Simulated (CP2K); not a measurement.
**GFN0-xTB run of C2H5BNO− (SMILES C[BH-](O)C#N)**

Aim: the energy change on altering one bond length of C2H5BNO− at GFN0-xTB, from 2 runs. 

The calculation is run with CP2K 2026.2.

2 further runs of the same task are left out: 2 set aside as unsound or not needed.

## (1) The system as given

The species is C2H5BNO− (10 atoms), meant as a singlet with charge -1. SMILES: `C[BH-](O)C#N`. The coordinates come from a GFN2-xTB relaxation. This is one conformer, not always the lowest.

Bond lengths: C1–B2 1.644 Å, B2–O3 1.513 Å, B2–C4 1.578 Å, C4–N5 1.157 Å, C1–H6 1.091 Å, C1–H7 1.093 Å, C1–H8 1.091 Å, B2–H9 1.237 Å, O3–H10 0.956 Å. Some angles: C1–B2–O3 109.2°, C1–B2–C4 109.3°, O3–B2–C4 109.7°, B2–C4–N5 176.9°, C1–B2–H9 111.3°, O3–B2–H9 110.8°, C4–B2–H9 106.6°, B2–C1–H6 111.7°, B2–C1–H7 111.5°, B2–C1–H8 111.2°.

## (2) Energy and forces at GFN0-xTB

File mol.inp:

```
&GLOBAL
 PROJECT_NAME mol
 RUN_TYPE ENERGY_FORCE
 PRINT_LEVEL MEDIUM
&END
&FORCE_EVAL
 METHOD Quickstep
 &DFT
  CHARGE -1
  ! Quickstep
  &QS
   METHOD XTB
   EPS_DEFAULT 1.0E-10
   &XTB
    GFN_TYPE 0
    CHECK_ATOMIC_CHARGES F
   &END
  &END
  ! no periodic images
  &POISSON
   PERIODIC NONE
   POISSON_SOLVER ANALYTIC
  &END
  ! self-consistent field
  &SCF
   SCF_GUESS ATOMIC
   EPS_SCF 1.0E-07
   MAX_SCF 150
   ADDED_MOS 8
   &DIAGONALIZATION
    ALGORITHM STANDARD
   &END
   &MIXING
    METHOD DIRECT_P_MIXING
    ALPHA 0.4
   &END
   &SMEAR ON
    METHOD FERMI_DIRAC
    ELECTRONIC_TEMPERATURE [K] 300
   &END
  &END
  &PRINT
   &MOMENTS
    PERIODIC F
    REFERENCE COM
    MAX_MOMENT 1
   &END
   &MO ON
    ENERGIES T
    OCCUPATION_NUMBERS T
    NDIGITS 6
    &EACH
     QS_SCF 0
    &END
    ADD_LAST NUMERIC
   &END
   &HIRSHFELD OFF
   &END
  &END
 &END
 ! atoms, cell and kinds
 &SUBSYS
  ! box in angstrom
  &CELL
   ABC 19.9 19.7 18.9
   PERIODIC NONE
  &END
  &COORD
   UNIT bohr
   C     -1.3153061    -1.9039558     0.7125023
   B      0.5502505     0.5608896     0.4103351
   O      3.1466964    -0.3201007    -0.3998660
   C     -0.5732484     2.4031647    -1.6481057
   N     -1.3159675     3.8341409    -3.1243220
   H     -1.4450736    -2.9810241    -1.0397084
   H     -3.2318096    -1.3440488     1.2404540
   H     -0.6220600    -3.1878168     2.1682907
   H      0.6719299     1.7804433     2.4007081
   H      4.1346074     1.1583076    -0.7202880
  &END
  &TOPOLOGY
   &CENTER_COORDINATES
   &END
  &END
 &END
 &PRINT
  &FORCES ON
  &END
 &END
&END
```

Run with:

```
$ OMP_NUM_THREADS=1 cp2k.psmp mol.inp > mol.out
```

Output:

```text
CP2K| version string:                                       CP2K version 2026.2
[...]
 GLOBAL| Method name                                                        CP2K
[...]
 GLOBAL| Run type                                                   ENERGY_FORCE
[...]
                             - Atoms:                                         10
[...]
                             - Spherical basis functions:                     30
[...]
 Number of electrons:                                                         28
[...]
  Fermi energy:                                                -0.28752605164742
[...]
 TB_DIPOLE| Moment [Debye]          0.49665329      -1.30583626       0.70740432
 TB_DIPOLE| Derivative [a.u.]       0.00000000       0.00000000       0.00000000
[...]
 ENERGY| Total FORCE_EVAL ( QS ) energy [hartree]            -16.034901224153018
 FORCES| Atomic forces [hartree/bohr]
 FORCES|   Atom     x               y               z               |f|
 FORCES|      1  7.43173369E-03  9.36846108E-03 -8.58672269E-04   1.19889969E-02
 FORCES|      2  6.93713495E-03 -7.80865231E-03 -1.13923962E-02   1.54559239E-02
 FORCES|      3 -2.53795308E-02  6.80862987E-03  7.46013104E-03   2.73154092E-02
 FORCES|      4  1.01803687E-02 -1.33675061E-02  1.49328384E-02   2.24793192E-02
 FORCES|      5 -3.38794381E-03  4.60824468E-03 -4.42796778E-03   7.23332434E-03
 FORCES|      6  6.09767308E-04  6.62127467E-04 -1.67518294E-03   1.90170103E-03
 FORCES|      7  1.40163031E-03  1.53146299E-03  1.23095919E-04   2.07968725E-03
 FORCES|      8  1.18672970E-03  5.51765756E-04  1.54466742E-03   2.02454199E-03
 FORCES|      9 -2.24090290E-03 -3.24132283E-03 -4.32492015E-03   5.85087633E-03
 FORCES|     10  3.26101278E-03  8.86789405E-04 -1.38159350E-03   3.65094514E-03
 FORCES| Sum    -9.41087486E-17  8.89045781E-18 -4.16333634E-17
 FORCES| Total atomic force                                       1.03290047E-16
[...]
```

Wall time 0.94 s (1 thread of Intel Xeon Platinum 8259CL at 2.50GHz (Skylake/Cascade Lake), shared host); peak memory 0.19 GiB.

## (3) The distorted shape at the same level

File qs.inp:

```
&GLOBAL
    PROJECT_NAME qs
    RUN_TYPE ENERGY_FORCE
    PRINT_LEVEL MEDIUM
&END GLOBAL

&FORCE_EVAL
    METHOD QS
    &DFT
        CHARGE -1
        &QS
            METHOD XTB
            EPS_DEFAULT 1.0E-10
            &XTB
                GFN_TYPE 0
                CHECK_ATOMIC_CHARGES F
            &END XTB
        &END QS
        &POISSON
            PERIODIC NONE
            POISSON_SOLVER ANALYTIC
        &END POISSON
        &SCF
            SCF_GUESS ATOMIC
            EPS_SCF 1.0E-07
            MAX_SCF 150
            ADDED_MOS 8
            &DIAGONALIZATION
                ALGORITHM STANDARD
            &END DIAGONALIZATION
            &MIXING
                METHOD DIRECT_P_MIXING
                ALPHA 0.4
            &END MIXING
            &SMEAR ON
                METHOD FERMI_DIRAC
                ELECTRONIC_TEMPERATURE [K] 300
            &END SMEAR
        &END SCF
        &PRINT
            &MOMENTS
                PERIODIC F
                REFERENCE COM
                MAX_MOMENT 1
            &END MOMENTS
            &MO ON
                ENERGIES T
                OCCUPATION_NUMBERS T
                NDIGITS 6
                &EACH
                    QS_SCF 0
                &END EACH
                ADD_LAST NUMERIC
            &END MO
            &HIRSHFELD OFF
            &END HIRSHFELD
        &END PRINT
    &END DFT
    ! atoms, cell and kinds
    &SUBSYS
        &CELL
            ABC 19.8 19.7 18.9
            PERIODIC NONE
        &END CELL
        &COORD
            UNIT bohr
            C     -1.5069394    -1.8479707     0.7652918
            B      0.3586171     0.6168746     0.4631246
            O      2.9550630    -0.2641157    -0.3470765
            C     -0.7648818     2.4591497    -1.5953162
            N     -1.5076008     3.8901259    -3.0715325
            H     -1.6367069    -2.9250390    -0.9869189
            H     -3.2318096    -1.3440488     1.2404540
            H     -0.8136934    -3.1318318     2.2210802
            H      0.4802966     1.8364283     2.4534976
            H      3.9429740     1.2142927    -0.6674985
        &END COORD
        &TOPOLOGY
            &CENTER_COORDINATES
            &END CENTER_COORDINATES
        &END TOPOLOGY
    &END SUBSYS
    ! extra output
    &PRINT
        &FORCES ON
        &END FORCES
    &END PRINT
&END FORCE_EVAL
```

Run with:

```
$ OMP_NUM_THREADS=1 cp2k.psmp qs.inp > qs.out
```

Output:

```text
CP2K| version string:                                       CP2K version 2026.2
[...]
 GLOBAL| Method name                                                        CP2K
[...]
 GLOBAL| Run type                                                   ENERGY_FORCE
[...]
                             - Atoms:                                         10
[...]
                             - Spherical basis functions:                     30
[...]
 Number of electrons:                                                         28
[...]
  Fermi energy:                                                -0.28765714447072
[...]
 TB_DIPOLE| Moment [Debye]          0.39825066      -1.29390523       0.73424335
 TB_DIPOLE| Derivative [a.u.]       0.00000000       0.00000000       0.00000000
[...]
 ENERGY| Total FORCE_EVAL ( QS ) energy [hartree]            -16.025804317633465
 FORCES| Atomic forces [hartree/bohr]
 FORCES|   Atom     x               y               z               |f|
 FORCES|      1  9.51491544E-02 -1.70973784E-02 -2.50702302E-02   9.98709085E-02
 FORCES|      2  8.07000090E-03 -8.47005914E-03 -1.18031529E-02   1.66187013E-02
 FORCES|      3 -2.50264030E-02  7.19108134E-03  7.39803154E-03   2.70696023E-02
 FORCES|      4  1.01651698E-02 -1.34787393E-02  1.49936122E-02   2.25790942E-02
 FORCES|      5 -3.44160356E-03  4.63372135E-03 -4.42553569E-03   7.27333312E-03
 FORCES|      6  2.95105420E-03 -4.31870678E-04 -2.85390666E-03   4.12795548E-03
 FORCES|      7 -9.27300406E-02  3.06514562E-02  2.61437586E-02   1.01103256E-01
 FORCES|      8  3.78799817E-03 -6.20804628E-04  1.31531018E-03   4.05763100E-03
 FORCES|      9 -2.33596530E-03 -3.25622064E-03 -4.27594878E-03   5.86032803E-03
 FORCES|     10  3.41063506E-03  8.78813951E-04 -1.42193828E-03   3.79824354E-03
 FORCES| Sum    -2.16840434E-18 -2.19117259E-16  3.20707003E-16
 FORCES| Total atomic force                                       3.88419949E-16
[...]
```

It took 0.98 s on 1 thread of Intel Xeon Platinum 8259CL at 2.50GHz (Skylake/Cascade Lake), shared host; peak memory 0.19 GiB.

## (4) Results

At GFN0-xTB:

```
                                                         quantity         value
                                        first shape: total energy  -16.03490 Eh
                                         first shape: HOMO energy     -11.40 eV
                                         first shape: LUMO energy      -6.93 eV
                                       first shape: HOMO–LUMO gap       4.47 eV
                                   first shape: dispersion energy  -6.98 kJ/mol
                            first shape: largest force on an atom    1.405 eV/Å
                                    distorted shape: total energy  -16.02580 Eh
                                     distorted shape: HOMO energy     -11.40 eV
                                     distorted shape: LUMO energy      -6.93 eV
                                   distorted shape: HOMO–LUMO gap       4.47 eV
                               distorted shape: dispersion energy  -6.94 kJ/mol
                        distorted shape: largest force on an atom    5.199 eV/Å
energy change with the C1–H7 bond shortened from 1.093 to 0.984 Å      0.248 eV
```

**Reading.** With the C1–H7 bond shortened from 1.093 to 0.984 Å the energy rises by 0.25 eV (5.7 kcal/mol). The first shape isn't relaxed at this level, so the change isn't measured from a minimum. The largest force (first shape) is 1.40 eV/Å: the shape isn't a stationary point for this species at this level.
